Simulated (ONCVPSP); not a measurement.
# N: generating and testing an ONCV potential

Aim: build the potential from the settings below, then test how well it stands in for the atom: other configurations, scattering, ghost states and the plane-wave cutoff that it needs.

The numbers are computed with ONCVPSP 4.0.1 (PBE, scalar-relativistic, spin-unpolarised reference atom).

## Step 1: The design

The settings as typed:

- element: nitrogen (N, Z = 7)
- type: optimised norm-conserving Vanderbilt (ONCV)
- frozen core: [He]
- valence charge: 5
- reference configuration: 2s2 2p3
- partial waves: 2s: rc 1.15 bohr, ncon 4, nbas 7, qcut 6.4 1/bohr, 2 projectors, debl 1.8 Ha; 2p: rc 1.50 bohr, ncon 4, nbas 8, qcut 11.1 1/bohr, 2 projectors, debl 1.8 Ha; d scattering state at 0.22 Ha: rc 1.35 bohr, ncon 4, nbas 7, qcut 6 1/bohr, 1 projector
- local potential: polynomial inside 0.70 bohr (lpopt 3, dvloc0 0 Ha)
- core correction: not asked for

The nodes and maxima of the atom's own shells, from an earlier all-electron run, set the scale for the radii.

All-electron outer shells of the reference configuration (PBE, scalar-relativistic, ld1.x):

```json
{"shell": "1s", "level (eV)": "-384.72", "outermost node (bohr)": "–", "outermost maximum (bohr)": "0.15"}
{"shell": "2s", "level (eV)": "-18.58", "outermost node (bohr)": "0.32", "outermost maximum (bohr)": "1.02"}
{"shell": "2p", "level (eV)": "-7.09", "outermost node (bohr)": "–", "outermost maximum (bohr)": "0.98"}
```

## Step 2: The generation run

Contents of N.dat:

```
# ATOM AND REFERENCE CONFIGURATION
# atsym  z   nc   nv     iexc    psfile
  N 7.00    1    2        4      upf
#
#   n    l    f
    1    0    2.00
    2    0    2.00
    2    1    3.00
#
# PSEUDOPOTENTIAL AND OPTIMIZATION
# lmax
    2
#
#   l,   rc,      ep,       ncon, nbas, qcut
    0    1.15    0.00    4    7    6.40
    1    1.50    0.00    4    8   11.10
    2    1.35    0.22    4    7    6.00
#
# LOCAL POTENTIAL
# lloc, lpopt,  rc(5),   dvloc0
    4    3    0.70    0.00
#
# VANDERBILT-KLEINMAN-BYLANDER PROJECTORs
# l, nproj, debl
    0    2    1.80
    1    2    1.80
    2    1    2.60
#
# MODEL CORE CHARGE
# icmod, fcfact, rcfact
    0    0.00    0.00
#
# LOG DERIVATIVE ANALYSIS
# epsh1, epsh2, depsh
   -2.00    5.00    0.02
#
# OUTPUT GRID
# rlmax, drl
    6.00    0.01
#
# TEST CONFIGURATIONS
# ncnf
    4
# nvcnf
#   n    l    f
    2
    2    0    2.00
    2    1    2.00
#
    2
    2    0    2.00
    2    1    1.00
#
    2
    2    0    2.00
    2    1    0.00
#
    2
    2    0    2.00
    2    1    2.50
#
```

On the command line:

```sh
$ oncvpsp.x < N.dat > N.out
```

The output, N.out (without the consistency checks and plot data):

```text
ONCVPSP  (Optimized Norm-Conservinng Vanderbilt PSeudopotential)
scalar-relativistic version 4.0.1

#   n    l    f        energy (Ha)
    1    0    2.00    -1.4138222E+01
    2    0    2.00    -6.8290674E-01
    2    1    3.00    -2.6054783E-01

Reference configufation results
  iterations    23
  all-electron total energy (Ha)   -5.44530351D+01

Begin loop to  construct optimized pseudo wave functions
and semi-local pseudopoentials for all angular momenta

   Wellstate for l =  0  n =  3
     eigenvalue =   1.1171
     asymptotic potential =   1.6171
     half-point radius =  2.4966

Calculating optimized projector #   1

 for l=   0

    Fraction of norm inside rc  0.449404
    Optimizing pswf for qcut=   6.41 a_B^-1,  ecut=  20.52 Ha
    Residual kinetic energy error=  1.50D-03 Ha

    Energy error per electron        Cutoff
         Ha          eV             Ha
         0.01000     0.27211       13.70
         0.00100     0.02721       23.01
         0.00010     0.00272       81.44
         0.00001     0.00027       98.18

Calculating optimized projector #   2

 for l=   0

    Fraction of norm inside rc  0.145781
    Optimizing pswf for qcut=   6.41 a_B^-1,  ecut=  20.52 Ha
    Residual kinetic energy error=  1.47D-03 Ha

    Energy error per electron        Cutoff
         Ha          eV             Ha
         0.01000     0.27211       13.55
         0.00100     0.02721       21.69
         0.00010     0.00272       47.14
         0.00001     0.00027       88.27

   Wellstate for l =  1  n =  4
     eigenvalue =   1.5395
     asymptotic potential =   2.0395
     half-point radius =  4.0789

Calculating optimized projector #   1

 for l=   1

    Fraction of norm inside rc  0.601886
    Optimizing pswf for qcut=  11.10 a_B^-1,  ecut=  61.56 Ha
    Residual kinetic energy error=  2.50D-09 Ha

    Energy error per electron        Cutoff
         Ha          eV             Ha
         0.01000     0.27211       22.95
         0.00100     0.02721       31.99
         0.00010     0.00272       39.57
         0.00001     0.00027       45.96

Calculating optimized projector #   2

 for l=   1

    Fraction of norm inside rc  0.095653
    Optimizing pswf for qcut=  11.10 a_B^-1,  ecut=  61.56 Ha
    Residual kinetic energy error=  1.19D-08 Ha

    Energy error per electron        Cutoff
         Ha          eV             Ha
         0.01000     0.27211       22.62
         0.00100     0.02721       32.65
         0.00010     0.00272       41.07
         0.00001     0.00027       47.89

   Wellstate for l =  2  n =  3
     eigenvalue =   0.2200
     asymptotic potential =   0.7200
     half-point radius =  9.3778

Calculating optimized projector #   1

 for l=   2

    Fraction of norm inside rc  0.002128
    Optimizing pswf for qcut=   6.01 a_B^-1,  ecut=  18.05 Ha
    Residual kinetic energy error=  4.27D-06 Ha

    Energy error per electron        Cutoff
         Ha          eV             Ha
         0.01000     0.27211        0.85
         0.00100     0.02721        3.05
         0.00010     0.00272        8.31
         0.00001     0.00027       15.33

Construct Vanderbilt / Kleinmman-Bylander projectors

B matrix Hermiticity error, ll=   0
   1   2    1.0534E-04

  Orthonormal projector coefficients  1.0183E+01  2.3720E+00

B matrix Hermiticity error, ll=   1
   1   2   -6.2139E-05

  Orthonormal projector coefficients -2.4893E+00 -6.4303E-01

Pseudoatom total energy   -9.641406

Diagnostic tests using Vanderbilt-Kleinman-Bylander pseudopotentials
  1 or more projectors used as specified by nproj input data

   l    rcore       rmatch      e in        delta e   norm test  slope test

   0   1.1507464   1.1856856  -0.6829067  -0.0000088   1.0000381   1.0000655
   0   1.1507464   1.1856856   1.1170933   0.0000017   1.0001459   1.0001459

   1   1.5062212   1.5519534  -0.2605478  -0.0000026   1.0000256   1.0000353
   1   1.5062212   1.5519534   1.5394522   0.0000068   1.0001073   1.0001073

   2   1.3524621   1.3935258   0.2200000   0.0000139   1.0000012   1.0000012

 Testing for bound ghosts
   n   l    E NL Schr. Eq   E Basis Diag.   E Cutoff

   1   0       -0.682916       -0.668076    141.21

   2   1       -0.260550       -0.253095    133.04

 Testing for highly-localized positive-energy ghosts
       l    <radius>/rc     E Basis Diag.   E Cutoff

Test configuration 0

   n   l     f        eae           eps        diff
   1   0  2.0000  -14.13822183
   2   0  2.0000   -0.68290674   -0.68291554   -8.80D-06
   2   1  3.0000   -0.26054783   -0.26055038   -2.55D-06

    Total energies and differences
      AE_ref= -5.44530351D+01  AE_tst= -5.44530351D+01  dif=  0.00D+00
      PS_ref= -9.64140635D+00  PS_tst= -9.64140635D+00  dif= -1.60D-14
      PSP excitation error=  1.60D-14

Test configuration 1

   n   l     f        eae           eps        diff
   1   0  2.0000  -14.76144207
   2   0  2.0000   -1.19296401   -1.19317150   -2.07D-04
   2   1  2.0000   -0.76027961   -0.75900972    1.27D-03

    Total energies and differences
      AE_ref= -5.44530351D+01  AE_tst= -5.39535657D+01  dif=  4.99D-01
      PS_ref= -9.64140635D+00  PS_tst= -9.14234511D+00  dif=  4.99D-01
      PSP excitation error=  4.08D-04

Test configuration 2

   n   l     f        eae           eps        diff
   1   0  2.0000  -15.57681778
   2   0  2.0000   -1.80659260   -1.80529310    1.30D-03
   2   1  1.0000   -1.37852229   -1.37121201    7.31D-03

    Total energies and differences
      AE_ref= -5.44530351D+01  AE_tst= -5.28932188D+01  dif=  1.56D+00
      PS_ref= -9.64140635D+00  PS_tst= -8.08562377D+00  dif=  1.56D+00
      PSP excitation error=  4.03D-03

Test configuration 3

   n   l     f        eae           eps        diff
   1   0  2.0000  -16.56788995
   2   0  2.0000   -2.50354763   -2.49402622    9.52D-03

    Total energies and differences
      AE_ref= -5.44530351D+01  AE_tst= -5.11629894D+01  dif=  3.29D+00
      PS_ref= -9.64140635D+00  PS_tst= -6.37068089D+00  dif=  3.27D+00
      PSP excitation error=  1.93D-02

Test configuration 4

   n   l     f        eae           eps        diff
   1   0  2.0000  -14.42426517
   2   0  2.0000   -0.92317286   -0.92335471   -1.82D-04
   2   1  2.5000   -0.49404580   -0.49372281    3.23D-04

    Total energies and differences
      AE_ref= -5.44530351D+01  AE_tst= -5.42658563D+01  dif=  1.87D-01
      PS_ref= -9.64140635D+00  PS_tst= -9.45428224D+00  dif=  1.87D-01
      PSP excitation error=  5.47D-05
```

It took 3.5 s on 1 thread of Intel Xeon Platinum 8259CL at 2.50GHz, shared host.

All-electron and pseudo partial waves u(r) = r·R(r), from the program's wave files:

```
r (bohr)   2p AE   2p PS
   0.075  0.0445  0.0213
   0.150  0.1398  0.0818
   0.225  0.2510  0.1734
   0.300  0.3604  0.2842
   0.375  0.4593  0.4011
   0.450  0.5443  0.5119
   0.525  0.6146  0.6077
   0.600  0.6712  0.6833
   0.675  0.7146  0.7372
   0.750  0.7459  0.7715
   0.825  0.7664  0.7895
   0.900  0.7775  0.7953
   0.975  0.7809  0.7928
   1.050  0.7778  0.7847
   1.125  0.7694  0.7728
   1.200  0.7568  0.7582
   1.275  0.7409  0.7413
   1.350  0.7225  0.7226
   1.425  0.7022  0.7022
   1.500  0.6805  0.6805
   1.575  0.6578  0.6578
   1.650  0.6346  0.6346
   1.725  0.6111  0.6111
   1.800  0.5875  0.5875
   1.875  0.5641  0.5641
   1.950  0.5410  0.5409
```

## Step 3: Transferability, from the output's test configurations

The tests as a table, with energies relative to 2s2 2p3.

| valence configuration | charge | ΔE all-electron (eV) | error AE − PS (meV) |
| --- | --- | --- | --- |
| 2s2 2p2 | +1 | 13.591 | +11 |
| 2s2 2p1 | +2 | 42.445 | +110 |
| 2s2 2p0 | +3 | 89.526 | +525 |
| 2s2 2p2.5 | +0.5 | 5.093 | +1.5 |

## Step 4: Logarithmic derivatives

Taken from the files of the generation run. The phase is arctan(r·R′/R) of the radial function R, unwrapped, with energies in Ha. A pole is an energy at which the radial function vanishes at the test radius. The pseudo phase is shifted by a multiple of π to meet the all-electron one at the reference energy. Levels narrower than the energy grid can be missing from the poles. The last column is the largest difference on the grid between −0.5 and +0.5 Ha.

| channel | radius (bohr) | reference (Ha) | poles AE | poles PS | window around the reference with phases within 0.05 rad (Ha) | largest difference near zero (rad) |
| --- | --- | --- | --- | --- | --- | --- |
| s | 1.16 | -0.68 | 2.63 | 2.63 | the whole range | 0.000 |
| p | 1.52 | -0.26 | 0.72 | 0.72 | the whole range | 0.000 |
| d | 1.37 | 0.22 | none | none | the whole range | 0.000 |

Phases (rad) along the scan:

```
E (Ha)    d AE    d PS    s AE    s PS
 -1.98   1.158   1.158   0.063   0.063
 -1.62   1.124   1.125  -0.258  -0.258
 -1.26   1.083   1.083  -0.564  -0.564
 -0.90   1.031   1.031  -0.813  -0.813
 -0.54   0.964   0.964  -0.999  -0.999
 -0.18   0.875   0.875  -1.136  -1.136
  0.18   0.753   0.753  -1.238  -1.238
  0.54   0.582   0.582  -1.317  -1.317
  0.90   0.339   0.340  -1.380  -1.380
  1.26   0.019   0.020  -1.431  -1.431
  1.62  -0.337  -0.335  -1.474  -1.474
  1.98  -0.653  -0.651  -1.512  -1.512
  2.34  -0.891  -0.888  -1.546  -1.546
  2.70  -1.061  -1.058  -1.577  -1.577
  3.06  -1.182  -1.179  -1.606  -1.606
  3.42  -1.272  -1.269  -1.634  -1.634
  3.78  -1.341  -1.337  -1.662  -1.662
  4.14  -1.396  -1.392  -1.690  -1.691
  4.50  -1.442  -1.437  -1.720  -1.721
  4.86  -1.480  -1.475  -1.752  -1.753
```

## Step 5: Convergence and ghost test

From the same output: the cutoffs (Ha) at which the residual kinetic energy of the hardest occupied pseudo-wave falls to 1 and 0.1 mHa per electron are 32 Ha and 81 Ha.

The program's own ghost test: no bound ghost flagged; no localised positive-energy state flagged.

Cutoff (Ha) at which the first wave of each channel reaches a given error (Ha per electron):

```
  error     s     p     d
1.0e-02  13.7  22.9   0.8
3.2e-03  17.8  27.6   1.6
1.0e-03  23.0  32.0   3.0
3.2e-04  64.3  36.0   5.3
1.0e-04  81.4  39.6   8.3
3.2e-05  90.7  42.9  11.8
1.0e-05  98.2  46.0  15.3
```

## Step 6: Summary of results

| quantity | value |
| --- | --- |
| cutoffs for 1 and 0.1 mHa per electron, occupied waves | 32 Ha and 81 Ha |
| bound ghosts | none found |
| GHOST(+) flags | none at low energy |
| largest test error (AE − PS) | +525 meV, for 2s2 2p0 |
| largest phase difference near zero energy, channels read | 0.000 rad |

In words: The worst unpolarised test, 2s2 2p0, is off by 525 meV on 89.5 eV; by total energies transferability rates as poor. That test lies far up in energy; among those under 40 eV, nearer to bonding, the largest error is 11 meV. The potential is of middling hardness: the looser tolerance needs 32 Ha. The tighter tolerance needs 81 Ha, and converged work needs a cutoff nearer that. At the looser tolerance the 2p wave is the slowest; 2s needs 23 Ha. It is free of bound ghosts as far as tested. Near zero energy the phases of the channels with partial waves agree within 0.001 rad. All of this concerns the isolated atom, not yet a solid.
